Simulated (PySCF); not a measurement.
# C2EuN2S2 (Eu(NCS)2): the cost of one run

The runs use PySCF 2.14.0; BP86, Eu lcecp-0-SVP with ECP53, N def2-SVP, C def2-SVP, S def2-SVP; scalar-relativistic core potentials, no spin–orbit coupling.

4 further runs of the same task are left out: 2 for a known fault of the program, 2 that didn't finish.

### Step 1. The starting structure

7 atoms, charge 0, spin multiplicity 1.

Bond lengths: Eu1–N2 2.381 Å, Eu1–N5 2.381 Å, N2–C3 1.216 Å, C3–S4 1.604 Å, N5–C6 1.216 Å, C6–S7 1.604 Å. Angles: N2–Eu1–N5 180.0°, Eu1–N2–C3 180.0°, N2–C3–S4 180.0°, Eu1–N5–C6 180.0°, N5–C6–S7 180.0°.

Geometry (Å):

```mol
C2EuN2S2
  3D, bonds by distance, orders not assigned

  7  6  0  0  0  0  0  0  0  0999 V2000
   -0.0000   -0.0000    0.0000 Eu  0  0
   -0.0000    0.0000    2.3806 N   0  0
   -0.0000   -0.0000    3.5965 C   0  0
    0.0000   -0.0000    5.2004 S   0  0
    0.0000   -0.0000   -2.3806 N   0  0
    0.0000    0.0000   -3.5965 C   0  0
   -0.0000    0.0000   -5.2004 S   0  0
  1  2  8  0
  1  5  8  0
  2  3  8  0
  3  4  8  0
  5  6  8  0
  6  7  8  0
M  END
```

Formal oxidation states: Eu +2. Each metal's 7 4f electrons lie in its core potential, so multiplicities, spins and levels count the valence alone. An earlier session relaxed this geometry at BP86, Eu lcecp-0-SVP with ECP53, N def2-SVP, C def2-SVP, S def2-SVP (singlet, point group D∞h).

Its energy there is -1011.337784 Eh.

### Step 2. Atoms moved at random, σ = 0.03 Å

The input, run.py (the lines that set the calculation):

```python
mol = gto.M(atom='''
Eu     0.00289    -0.03029    -0.00881
N     -0.03849     0.01437     2.36874
C      0.05450     0.02617     3.60214
S      0.00083    -0.00816     5.21676
N     -0.00310    -0.01081    -2.34408
C     -0.01360    -0.00524    -3.58849
S     -0.00303     0.01396    -5.24625''',
    basis={'Eu': 'lcecp-0-SVP', 'N': 'def2-SVP', 'C': 'def2-SVP', 'S': 'def2-SVP'},
    ecp={'Eu': 'lcecp-0-SVP'},
    charge=0, spin=0)
mf = dft.RKS(mol, xc='B88,P86')
mf.grids.atom_grid = (50, 194)  # f atoms: unpruned, at least (60, 302)
mf = mf.density_fit()  # fitting sets: Eu AutoAux, N def2-universal-JKFIT, C def2-universal-JKFIT, S def2-universal-JKFIT
mf.conv_tol = 1e-08; mf.max_cycle = 55
mf.kernel(dm0)  # dm0: the density of the relaxed state
```

Started as:

```
OMP_NUM_THREADS=2 python run.py
```

**Question.** How long does this run take on 2 threads of Arm Neoverse V2, shared host?

About 5.5 s.
